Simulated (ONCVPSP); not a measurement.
# W, ONCV: a sweep of the scale of all radii

Aim: generate and test one potential in full, then change the scale of all radii and see what happens to hardness, ghosts and transferability.

Method: ONCVPSP 4.0.1, PBE, scalar-relativistic.

**1. The atom and the settings**

The settings as typed:

```json
{
  "element": "tungsten (W, Z = 74)",
  "type": "optimised norm-conserving Vanderbilt (ONCV)",
  "frozen core": "[Xe] 4f14",
  "valence charge": "6",
  "reference configuration": "5d4 6s2",
  "partial waves": "6s: rc 2.95 bohr, ncon 3, nbas 6, qcut 2.8 1/bohr, 2 projectors, debl 2.7 Ha; p scattering state at 0.11 Ha: rc 3.15 bohr, ncon 3, nbas 6, qcut 2.7 1/bohr, 3 projectors, debl 3.3 Ha; 5d: rc 1.95 bohr, ncon 4, nbas 8, qcut 5.8 1/bohr, 2 projectors, debl 0.3 Ha",
  "local potential": "polynomial inside 1.60 bohr (lpopt 4, dvloc0 -1 Ha)",
  "core correction": "Teter function, fcfact 5.5, rcfact 1.35"
}
```

The outer shells as boxes (Hund's rule for the drawing; the calculation is spin-unpolarised):

```
[Xe] core
4f [↑↓][↑↓][↑↓][↑↓][↑↓][↑↓][↑↓]
5d [↑ ][↑ ][↑ ][↑ ][  ]
6s [↑↓]
```

An earlier all-electron run gives the scale for the radii.

All-electron outer shells of the reference configuration (PBE, scalar-relativistic, ld1.x):

```csv
shell,level (eV),outermost node (bohr),outermost maximum (bohr)
4f,-33.21,–,0.43
6s,-5.71,1.28,2.67
5d,-4.48,0.63,1.49
6p,-1.36,1.54,3.75
```

**2. The first potential**

Input file W.dat:

```
# ATOM AND REFERENCE CONFIGURATION
# atsym  z   nc   nv     iexc    psfile
  W 74.00   12    2        4      upf
#
#   n    l    f
    1    0    2.00
    2    0    2.00
    2    1    6.00
    3    0    2.00
    3    1    6.00
    3    2   10.00
    4    0    2.00
    4    1    6.00
    4    2   10.00
    4    3   14.00
    5    0    2.00
    5    1    6.00
    5    2    4.00
    6    0    2.00
#
# PSEUDOPOTENTIAL AND OPTIMIZATION
# lmax
    2
#
#   l,   rc,      ep,       ncon, nbas, qcut
    0    2.95    0.00    3    6    2.80
    1    3.15    0.11    3    6    2.70
    2    1.95    0.00    4    8    5.80
#
# LOCAL POTENTIAL
# lloc, lpopt,  rc(5),   dvloc0
    4    4    1.60   -1.00
#
# VANDERBILT-KLEINMAN-BYLANDER PROJECTORs
# l, nproj, debl
    0    2    2.70
    1    3    3.30
    2    2    0.30
#
# MODEL CORE CHARGE
# icmod, fcfact, rcfact
    3    5.50    1.35
#
# LOG DERIVATIVE ANALYSIS
# epsh1, epsh2, depsh
   -2.00    5.00    0.02
#
# OUTPUT GRID
# rlmax, drl
    6.00    0.01
#
# TEST CONFIGURATIONS
# ncnf
    4
# nvcnf
#   n    l    f
    2
    5    2    4.00
    6    0    1.00
#
    2
    5    2    4.00
    6    0    0.00
#
    2
    5    2    3.00
    6    0    0.00
#
    2
    5    2    5.00
    6    0    0.00
#
```

The run is started by

```
$ oncvpsp.x < W.dat > W.out
```

Output in W.out (without the consistency checks and plot data):

```text
ONCVPSP  (Optimized Norm-Conservinng Vanderbilt PSeudopotential)
scalar-relativistic version 4.0.1

#   n    l    f        energy (Ha)
    1    0    2.00    -2.5540165E+03
    2    0    2.00    -4.4081250E+02
    2    1    6.00    -3.8546869E+02
    3    0    2.00    -1.0152223E+02
    3    1    6.00    -8.5135760E+01
    3    2   10.00    -6.6302367E+01
    4    0    2.00    -2.0944040E+01
    4    1    6.00    -1.5570103E+01
    4    2   10.00    -8.7621447E+00
    4    3   14.00    -1.2203271E+00
    5    0    2.00    -2.9058909E+00
    5    1    6.00    -1.5876493E+00
    5    2    4.00    -1.6464925E-01
    6    0    2.00    -2.0995059E-01

Reference configufation results
  iterations    36
  all-electron total energy (Ha)   -1.61425134D+04

Begin loop to  construct optimized pseudo wave functions
and semi-local pseudopoentials for all angular momenta

   Wellstate for l =  0  n =  9
     eigenvalue =   2.4900
     asymptotic potential =   2.9900
     half-point radius =  5.3348

Calculating optimized projector #   1

 for l=   0

    Fraction of norm inside rc  0.475556
    Optimizing pswf for qcut=   2.80 a_B^-1,  ecut=   3.91 Ha
    Residual kinetic energy error=  8.95D-05 Ha

    Energy error per electron        Cutoff
         Ha          eV             Ha
         0.01000     0.27211        1.98
         0.00100     0.02721        2.97
         0.00010     0.00272        4.16
         0.00001     0.00027       10.92

Calculating optimized projector #   2

 for l=   0

    Fraction of norm inside rc  0.170997
    Optimizing pswf for qcut=   2.80 a_B^-1,  ecut=   3.91 Ha
    Residual kinetic energy error=  6.19D-02 Ha

    Energy error per electron        Cutoff
         Ha          eV             Ha
         0.01000     0.27211        6.62
         0.00100     0.02721       13.88
         0.00010     0.00272       21.66
         0.00001     0.00027       40.28

WARNING wellstate: moderately localized bound state found for n= 6 l=  1
WARNING scattering state with energy  0.05000000
WARNING will be used for the first projector

   Wellstate for l =  1  n =  7
     eigenvalue =   0.0500
     asymptotic potential =   0.5500
     half-point radius = 26.9899

   Wellstate for l =  1  n =  9
     eigenvalue =   3.3500
     asymptotic potential =   3.8500
     half-point radius =  4.9534

   Wellstate for l =  1  n = 11
     eigenvalue =   6.6500
     asymptotic potential =   7.1500
     half-point radius =  5.0322

Calculating optimized projector #   1

 for l=   1

    Fraction of norm inside rc  0.060023
    Optimizing pswf for qcut=   2.70 a_B^-1,  ecut=   3.64 Ha
    Residual kinetic energy error=  1.46D-05 Ha

    Energy error per electron        Cutoff
         Ha          eV             Ha
         0.01000     0.27211        0.36
         0.00100     0.02721        1.35
         0.00010     0.00272        2.82
         0.00001     0.00027        4.30

Calculating optimized projector #   2

 for l=   1

    Fraction of norm inside rc  0.218394
    Optimizing pswf for qcut=   2.70 a_B^-1,  ecut=   3.64 Ha
    Residual kinetic energy error=  1.40D-01 Ha

    Energy error per electron        Cutoff
         Ha          eV             Ha
         0.01000     0.27211       12.83
         0.00100     0.02721       17.67
         0.00010     0.00272       35.98
         0.00001     0.00027       74.06

Calculating optimized projector #   3

 for l=   1

    Fraction of norm inside rc  0.147140
    Optimizing pswf for qcut=   2.70 a_B^-1,  ecut=   3.64 Ha
    Residual kinetic energy error=  1.41D+00 Ha

    Energy error per electron        Cutoff
         Ha          eV             Ha
         0.01000     0.27211       12.72
         0.00100     0.02721       18.02
         0.00010     0.00272       20.23
         0.00001     0.00027       38.52

   Wellstate for l =  2  n =  6
     eigenvalue =   0.1354
     asymptotic potential =   0.6354
     half-point radius = 11.9223

Calculating optimized projector #   1

 for l=   2

    Fraction of norm inside rc  0.538346
    Optimizing pswf for qcut=   5.79 a_B^-1,  ecut=  16.77 Ha
    Residual kinetic energy error=  6.61D-05 Ha

    Energy error per electron        Cutoff
         Ha          eV             Ha
         0.01000     0.27211       10.40
         0.00100     0.02721       13.52
         0.00010     0.00272       16.61
         0.00001     0.00027       38.72

Calculating optimized projector #   2

 for l=   2

    Fraction of norm inside rc  0.057963
    Optimizing pswf for qcut=   5.79 a_B^-1,  ecut=  16.77 Ha
    Residual kinetic energy error=  1.00D-05 Ha

    Energy error per electron        Cutoff
         Ha          eV             Ha
         0.01000     0.27211        7.29
         0.00100     0.02721       11.10
         0.00010     0.00272       14.16
         0.00001     0.00027       16.98

Construct Vanderbilt / Kleinmman-Bylander projectors

B matrix Hermiticity error, ll=   0
   1   2    1.1081E-04

  Orthonormal projector coefficients  6.1632E+00  8.2018E-01

B matrix Hermiticity error, ll=   1
   1   2   -4.1600E-05
   1   3   -8.6443E-05
   2   3   -1.9237E-04

  Orthonormal projector coefficients  6.7121E+00  3.3952E+00  6.1421E-01

B matrix Hermiticity error, ll=   2
   1   2    1.4200E-05

  Orthonormal projector coefficients  2.1674E+00  5.5615E-01

Model core correction analysis
  based on d2Exc/dn_idn_j

d2excae - all-electron derivatives

   -1.789952D-02   -1.296839D-02
   -1.296653D-02   -2.405101D-02

d2excps - pseudofunction derivatives with no core correction

   -3.271039D-02   -1.560749D-02
   -1.560544D-02   -2.480541D-02

rms 2nd derivative error    7.646237E-03

rmatch, rhocmatch    1.8068    0.7395

Teter function model core charge with specified parameters

d2excps - pseudofunction derivatives with core correction

   -2.072657D-02   -1.312857D-02
   -1.312694D-02   -2.320838D-02

rms 2nd derivative error    1.479327E-03

Pseudoatom total energy   -7.506429

Diagnostic tests using Vanderbilt-Kleinman-Bylander pseudopotentials
  1 or more projectors used as specified by nproj input data

   l    rcore       rmatch      e in        delta e   norm test  slope test

   0   2.9508996   3.0404953  -0.2099506   0.0000088   0.9999940   1.0001322
   0   2.9508996   3.0404953   2.4900494   0.0002178   1.0001207   1.0001207

   1   3.1516082   3.2472978   0.0500000   0.0000121   1.0000541   1.0000541
   1   3.1516082   3.2472978   3.3500000   0.0003214   1.0002964   1.0002964
   1   3.1516082   3.2472978   6.6500000  -0.0000629   1.0000082   1.0000082

   2   1.9529618   2.0122580  -0.1646492   0.0000023   1.0000654   1.0000820
   2   1.9529618   2.0122580   0.1353507   0.0000055   1.0001435   1.0001435

 Testing for bound ghosts
   n   l    E NL Schr. Eq   E Basis Diag.   E Cutoff

   1   0       -0.209942       -0.209318     14.41

   2   1       -0.050077       -0.043237     22.23

   3   2       -0.164647       -0.160674     90.21

 Testing for highly-localized positive-energy ghosts
       l    <radius>/rc     E Basis Diag.   E Cutoff

       0        0.279178        0.249525     14.41  WARNING - GHOST(+)

       1        0.833175        5.339873     22.23  WARNING - GHOST(+)

Test configuration 0

   n   l     f        eae           eps        diff
   1   0  2.0000-2554.01648257
   2   0  2.0000 -440.81249975
   2   1  6.0000 -385.46869021
   3   0  2.0000 -101.52222840
   3   1  6.0000  -85.13576036
   3   2 10.0000  -66.30236720
   4   0  2.0000  -20.94403960
   4   1  6.0000  -15.57010256
   4   2 10.0000   -8.76214472
   4   3 14.0000   -1.22032709
   5   0  2.0000   -2.90589091
   5   1  6.0000   -1.58764932
   5   2  4.0000   -0.16464925   -0.16464698    2.27D-06
   6   0  2.0000   -0.20995059   -0.20994182    8.77D-06

    Total energies and differences
      AE_ref= -1.61425134D+04  AE_tst= -1.61425134D+04  dif=  0.00D+00
      PS_ref= -7.50642910D+00  PS_tst= -7.50642910D+00  dif= -9.77D-15
      PSP excitation error=  9.77D-15

Test configuration 1

   n   l     f        eae           eps        diff
   1   0  2.0000-2554.29339267
   2   0  2.0000 -441.08744223
   2   1  6.0000 -385.74369191
   3   0  2.0000 -101.79738334
   3   1  6.0000  -85.41091876
   3   2 10.0000  -66.57739252
   4   0  2.0000  -21.21929772
   4   1  6.0000  -15.84531711
   4   2 10.0000   -9.03722917
   4   3 14.0000   -1.49534176
   5   0  2.0000   -3.18114191
   5   1  6.0000   -1.86379527
   5   2  4.0000   -0.43098130   -0.43098121    9.33D-08
   6   0  1.0000   -0.44766545   -0.44900615   -1.34D-03

    Total energies and differences
      AE_ref= -1.61425134D+04  AE_tst= -1.61421869D+04  dif=  3.26D-01
      PS_ref= -7.50642910D+00  PS_tst= -7.17934329D+00  dif=  3.27D-01
      PSP excitation error= -6.24D-04

Test configuration 2

psatom: WARNING lschvkbb convergence error n,l,iter=   1   0  35
ea(ii),et,emin,emax -5.119115E-01 -5.239311E-01 -5.239311E-01 -5.239311E-01
run_config: WARNING for fully non-local PS atom, stg. 1
 WARNING no output for configuration 3

Test configuration 3

psatom: WARNING lschvkbb convergence error n,l,iter=   1   0  21
ea(ii),et,emin,emax -4.683453E-01 -4.877929E-01 -4.877929E-01 -4.877929E-01
run_config: WARNING for fully non-local PS atom, stg. 1
 WARNING no output for configuration 4

Test configuration 4

   n   l     f        eae           eps        diff
   1   0  2.0000-2554.20561033
   2   0  2.0000 -440.99577018
   2   1  6.0000 -385.65212747
   3   0  2.0000 -101.70680614
   3   1  6.0000  -85.32034470
   3   2 10.0000  -66.48645493
   4   0  2.0000  -21.12880894
   4   1  6.0000  -15.75468212
   4   2 10.0000   -8.94626636
   4   3 14.0000   -1.40449584
   5   0  2.0000   -3.09196760
   5   1  6.0000   -1.78066427
   5   2  5.0000   -0.37289023   -0.37186138    1.03D-03

    Total energies and differences
      AE_ref= -1.61425134D+04  AE_tst= -1.61421572D+04  dif=  3.56D-01
      PS_ref= -7.50642910D+00  PS_tst= -7.14646616D+00  dif=  3.60D-01
      PSP excitation error= -3.78D-03
```

Wall time 4.5 s (1 thread, shared host).

The projector energies used in the p channel were 0.050, 3.350, 6.650 Ha; the program set a typed value aside.

Partial waves on a coarse radial grid (AE all-electron, PS pseudo):

| r (bohr) | 6s AE | 6s PS | 5d AE | 5d PS |
| --- | --- | --- | --- | --- |
| 0.158 | -0.1257 | 0.0045 | 0.1578 | 0.0050 |
| 0.315 | 0.1688 | 0.0123 | -0.2701 | 0.0373 |
| 0.473 | 0.0722 | 0.0265 | -0.2687 | 0.1140 |
| 0.630 | -0.1707 | 0.0491 | -0.0045 | 0.2326 |
| 0.788 | -0.2926 | 0.0816 | 0.2777 | 0.3759 |
| 0.945 | -0.2732 | 0.1237 | 0.4918 | 0.5165 |
| 1.102 | -0.1658 | 0.1747 | 0.6308 | 0.6322 |
| 1.260 | -0.0196 | 0.2332 | 0.7076 | 0.7084 |
| 1.418 | 0.1309 | 0.2965 | 0.7385 | 0.7413 |
| 1.575 | 0.2667 | 0.3611 | 0.7385 | 0.7403 |
| 1.732 | 0.3806 | 0.4243 | 0.7190 | 0.7193 |
| 1.890 | 0.4713 | 0.4836 | 0.6875 | 0.6875 |
| 2.047 | 0.5388 | 0.5354 | 0.6499 | 0.6499 |
| 2.205 | 0.5863 | 0.5779 | 0.6091 | 0.6090 |
| 2.362 | 0.6164 | 0.6089 | 0.5678 | 0.5677 |
| 2.520 | 0.6321 | 0.6279 | 0.5267 | 0.5267 |
| 2.678 | 0.6360 | 0.6346 | 0.4870 | 0.4870 |
| 2.835 | 0.6304 | 0.6303 | 0.4494 | 0.4494 |
| 2.992 | 0.6175 | 0.6175 | 0.4138 | 0.4138 |
| 3.150 | 0.5988 | 0.5988 | 0.3801 | 0.3801 |
| 3.308 | 0.5759 | 0.5759 | 0.3486 | 0.3486 |
| 3.465 | 0.5502 | 0.5502 | 0.3195 | 0.3195 |
| 3.622 | 0.5225 | 0.5226 | 0.2925 | 0.2925 |
| 3.780 | 0.4936 | 0.4936 | 0.2674 | 0.2674 |
| 3.938 | 0.4642 | 0.4642 | 0.2442 | 0.2442 |
| 4.095 | 0.4351 | 0.4351 | 0.2231 | 0.2231 |

Densities times 4π (e/bohr³); a dash where the program caps the true core:

| r (bohr) | pseudo valence | true core | model core |
| --- | --- | --- | --- |
| 0.158 | 0.005621 | – | 4.014 |
| 0.473 | 0.2387 | – | 3.61 |
| 0.788 | 0.9317 | – | 2.915 |
| 1.102 | 1.367 | – | 2.105 |
| 1.418 | 1.181 | 3.426 | 1.344 |
| 1.732 | 0.8099 | 0.9989 | 0.7545 |
| 2.047 | 0.54 | 0.2796 | 0.3635 |
| 2.362 | 0.364 | 0.07768 | 0.146 |
| 2.678 | 0.2446 | 0.02159 | 0.04622 |
| 2.992 | 0.1617 | 0.006103 | 0.01046 |
| 3.308 | 0.105 | 0.001725 | 0.001216 |
| 3.622 | 0.06772 | 0.0004954 | 5.127e-06 |
| 3.938 | 0.04318 | 0.0001421 | 7.472e-05 |

**3. Transferability, from the output's test configurations**

2 tests gave no usable energy difference (5d4 6s0; 5d3 6s0).

The tests as a table, with energies relative to 5d4 6s2.

```tsv
valence configuration	charge	ΔE all-electron (eV)	error AE − PS (meV)
5d4 6s1	+1	8.883	-17
5d5 6s0	+1	9.692	-103
```

(Part 1 of 3 ends here.)
